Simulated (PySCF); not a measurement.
# C6H5NSe: runs on many settings, part 2 of 2

PySCF 2.14.0. Atoms count from 0.

**6. J couplings: PBE0/STO-3G**

What the job is given:

```
{"job": {"kind": "j", "xc": "PBE0", "basis": "STO-3G"}, "charge": 0, "multiplicity": 1}
C      3.185964     0.173398     0.050428
C      1.745660     0.207143    -0.000850
C      0.540810     0.226372    -0.040646
C     -0.853399     0.257984    -0.090310
C     -1.726628    -0.779164     0.143199
C     -3.070722    -0.387830     0.004425
N     -3.338497     0.848714    -0.313567
Se    -1.846828     1.796444    -0.506273
H      3.569146     1.134399     0.392902
H      3.587164    -0.032726    -0.941996
H      3.519112    -0.606084     0.735306
H     -1.414783    -1.775838     0.401998
H     -3.901387    -1.062326     0.147656
```

Method: PBE0/STO-3G indirect spin-spin coupling, non-relativistic, gas phase.

The log of the run:

```text
coarse grid: 55896 points
cycle   1  E = -2656.9555642872  dE = -1.308e+00  |g| = 6.023e-01  |ddm| = 5.480e+00
cycle   2  E = -2656.7206367700  dE =  2.349e-01  |g| = 1.070e+00  |ddm| = 2.702e+00
cycle   3  E = -2657.1289425216  dE = -4.083e-01  |g| = 9.241e-02  |ddm| = 1.583e+00
cycle   4  E = -2657.1308917511  dE = -1.949e-03  |g| = 7.270e-02  |ddm| = 2.586e-01
cycle   5  E = -2657.1325178001  dE = -1.626e-03  |g| = 2.406e-02  |ddm| = 1.168e-01
cycle   6  E = -2657.1326733356  dE = -1.555e-04  |g| = 9.248e-03  |ddm| = 3.700e-02
cycle   7  E = -2657.1326969175  dE = -2.358e-05  |g| = 2.953e-03  |ddm| = 1.383e-02
cycle   8  E = -2657.1326997751  dE = -2.858e-06  |g| = 6.246e-04  |ddm| = 4.640e-03
final grid: 118176 points
cycle   9  E = -2657.1327175521  dE =  1.306e-07  |g| = 9.582e-04  |ddm| = 2.221e-03
cycle  10  E = -2657.1327170732  dE =  4.789e-07  |g| = 1.551e-03  |ddm| = 3.246e-03
cycle  11  E = -2657.1327178336  dE = -7.605e-07  |g| = 1.406e-04  |ddm| = 2.084e-03
cycle  12  E = -2657.1327178394  dE = -5.709e-09  |g| = 3.452e-05  |ddm| = 1.885e-04
cycle  13  E = -2657.1327178397  dE = -3.670e-10  |g| = 6.215e-06  |ddm| = 4.801e-05
converged SCF energy = -2657.1327178397

Indirect spin-spin couplings (Hz)
  i      j    bonds     total        FC       PSO       DSO        SD
  0 C    1 C    1     48.956    50.275    -1.525     0.206         -
  0 C    2 C    2      2.857     3.084    -0.112    -0.115         -
  0 C    3 C    3      2.082     2.123    -0.012    -0.029         -
  0 C    4 C    4     -1.363    -1.308    -0.026    -0.029         -
  0 C    5 C    5      0.529     0.576    -0.005    -0.042         -
  0 C    6 N    5      0.307     0.270     0.008     0.024     0.005
  0 C    8 H    1    107.051   106.328     0.050     0.672         -
  0 C    9 H    1    107.063   106.340     0.052     0.671         -
  0 C   10 H    1    107.447   106.730     0.048     0.669         -
  0 C   11 H    5      0.412     0.509    -0.025    -0.072         -
  0 C   12 H    6     -0.366    -0.204     0.009    -0.171         -
  1 C    2 C    1    127.884   120.940     6.698     0.246         -
  1 C    3 C    2     -0.160     0.480    -0.589    -0.052         -
  1 C    4 C    3      4.939     5.680    -0.700    -0.041         -
  1 C    5 C    4     -2.011    -1.949     0.000    -0.063         -
  1 C    6 N    4     -1.596    -1.014     0.049     0.037    -0.668
  1 C    8 H    2    -11.804   -11.619    -0.044    -0.142         -
  1 C    9 H    2    -12.533   -12.360    -0.031    -0.141         -
  1 C   10 H    2    -11.757   -11.561    -0.048    -0.148         -
  1 C   11 H    4     -2.257    -1.989    -0.196    -0.071         -
  1 C   12 H    5      0.644     0.911    -0.010    -0.257         -
  2 C    3 C    1     69.249    71.018    -2.177     0.408         -
  2 C    4 C    2     -4.828    -4.970     0.107     0.035         -
  2 C    5 C    3      5.434     5.444     0.044    -0.054         -
  2 C    6 N    3      2.135     1.749     0.048     0.041     0.298
  2 C    8 H    3      6.353     6.486     0.195    -0.328         -
  2 C    9 H    3      6.876     7.016     0.188    -0.328         -
  2 C   10 H    3      6.166     6.304     0.190    -0.328         -
  2 C   11 H    3      3.752     3.562     0.067     0.123         -
  2 C   12 H    4     -0.796    -0.580     0.093    -0.309         -
  3 C    4 C    1     54.017    59.459    -5.839     0.397         -
  3 C    5 C    2     -2.529    -2.379    -0.244     0.094         -
  3 C    6 N    2     -3.577    -3.675     1.280    -0.014    -1.168
  3 C    8 H    4     -2.999    -2.866    -0.041    -0.092         -
  3 C    9 H    4     -4.387    -4.258    -0.041    -0.088         -
  3 C   10 H    4     -2.916    -2.788    -0.040    -0.088         -
  3 C   11 H    2     -3.386    -2.185    -1.131    -0.070         -
  3 C   12 H    3      4.688     5.218    -0.146    -0.384         -
  4 C    5 C    1     40.932    44.478    -3.882     0.335         -
  4 C    6 N    2      3.570     2.660     0.078    -0.019     0.852
  4 C    8 H    5      1.875     2.021     0.006    -0.152         -
  4 C    9 H    5      3.204     3.332    -0.024    -0.104         -
  4 C   10 H    5      1.857     1.962    -0.057    -0.048         -
  4 C   11 H    1    137.947   137.168    -0.448     1.227         -
  4 C   12 H    2      2.856     3.709    -0.640    -0.214         -
  5 C    6 N    1      4.084     0.966     4.711    -0.165    -1.427
  5 C    8 H    6     -0.930    -0.762     0.002    -0.171         -
  5 C    9 H    6     -1.874    -1.729     0.002    -0.148         -
  5 C   10 H    6     -0.756    -0.634     0.002    -0.125         -
  5 C   11 H    2     -0.295     0.532    -0.641    -0.185         -
  5 C   12 H    1    143.436   142.465    -0.326     1.296         -
  6 N    8 H    6     -0.237    -0.386     0.036     0.091     0.022
  6 N    9 H    6     -0.619    -0.767     0.030     0.085     0.032
  6 N   10 H    6     -0.225    -0.344     0.018     0.081     0.020
  6 N   11 H    3      0.012    -0.305     0.178     0.171    -0.032
  6 N   12 H    2     -8.982   -10.423     1.326     0.032     0.084
  8 H    9 H    2    -16.678   -14.680     0.720    -2.718         -
  8 H   10 H    2    -16.133   -14.118     0.722    -2.736         -
  8 H   11 H    6     -1.218    -0.715     0.090    -0.593         -
  8 H   12 H    7     -0.292     0.314     0.091    -0.697         -
  9 H   10 H    2    -16.568   -14.556     0.720    -2.731         -
  9 H   11 H    6     -1.769    -1.480     0.019    -0.308         -
 10 H   11 H    6     -0.629    -0.623    -0.072     0.066         -
 11 H   12 H    3      1.063     1.551    -0.057    -0.431         -
```

It took 7.7 s on 1 thread of Arm Neoverse V1, shared host; peak memory 0.68 GiB.

The basis is not made for couplings: without tight functions at the nuclei these values are rough.

Key values: J(C5,H12) 143.4 Hz, J(C4,H11) 137.9 Hz, J(C1,C2) 127.9 Hz (means over like pairs).

**7. Comparing the runs: spin-spin couplings**

Couplings (Hz), each a mean over the pairs like the one named, with basis size and wall time:

```
           run  C1–C2  C5–H12  C4–H11  C0–H8  C2–C3  C3–C4  C0–C1  functions   time
B3LYP/pcSseg-1  210.5   175.5   166.8  148.4  123.8   94.7   83.7        185   43 s
   PBE0/STO-3G  127.9   143.4   137.9  107.2   69.2   54.0   49.0         58  7.7 s
```

**8. What came out**

This closing draws on all 2 parts.

| quantity | value |
| --- | --- |
| largest coupling of the table (B3LYP/pcSseg-1) | ¹J(C,C) C1–C2, 210.5 Hz |
| ¹³C shifts against TMS (PBE0/aug-cc-pVDZ) | 161.9, 155.6, 125.4, 104.0, 71.6, 6.4 ppm |
| ¹H shifts against TMS (PBE0/aug-cc-pVDZ, means over atoms taken as alike) | 8.86, 7.37, 2.44 ppm |
| ¹⁵N shifts against NH3 (PBE0/aug-cc-pVDZ) | 354.2 ppm |
| ⁷⁷Se shifts against Me2Se (PBE0/aug-cc-pVDZ) | 957 ppm |
| surface potential, least and greatest | -1.53 V and 1.13 V |
| range of J(C1,C2), mean over like pairs | 127.9 to 210.5 Hz |
| property runs in this session | 5, of which 2 failed and 1 gave unsound results |

What this shows: Single values in the summary come from the first run of each kind that ended normally (PBE0/aug-cc-pVDZ; B3LYP/pcSseg-1), which need not be the best level. In the run at B3LYP/pcSseg-1, the largest coupling of the table is C1–C2, 210.5 Hz, of which the Fermi-contact term gives 203.2 Hz. At PBE0/aug-cc-pVDZ: The widest tensor belongs to Se7: span 695 ppm, with a paramagnetic part of -2085 ppm. NICS(1)zz of -25 ppm above the planar ring from C3 marks a diatropic (aromatic) ring current. By nearest atom (PBE0/aug-cc-pVDZ), the HOMO sits on C1 23 %; N6 16 % and the LUMO on C3 20 %; Se7 18 %. The coupling C1–C2, as a mean over pairs of its kind, runs from 127.9 Hz (PBE0/STO-3G) to 210.5 Hz (B3LYP/pcSseg-1). Spin-orbit coupling is left out, which matters for shieldings and couplings at and beside the heavy atoms. Couplings from bases without tight functions are rough.
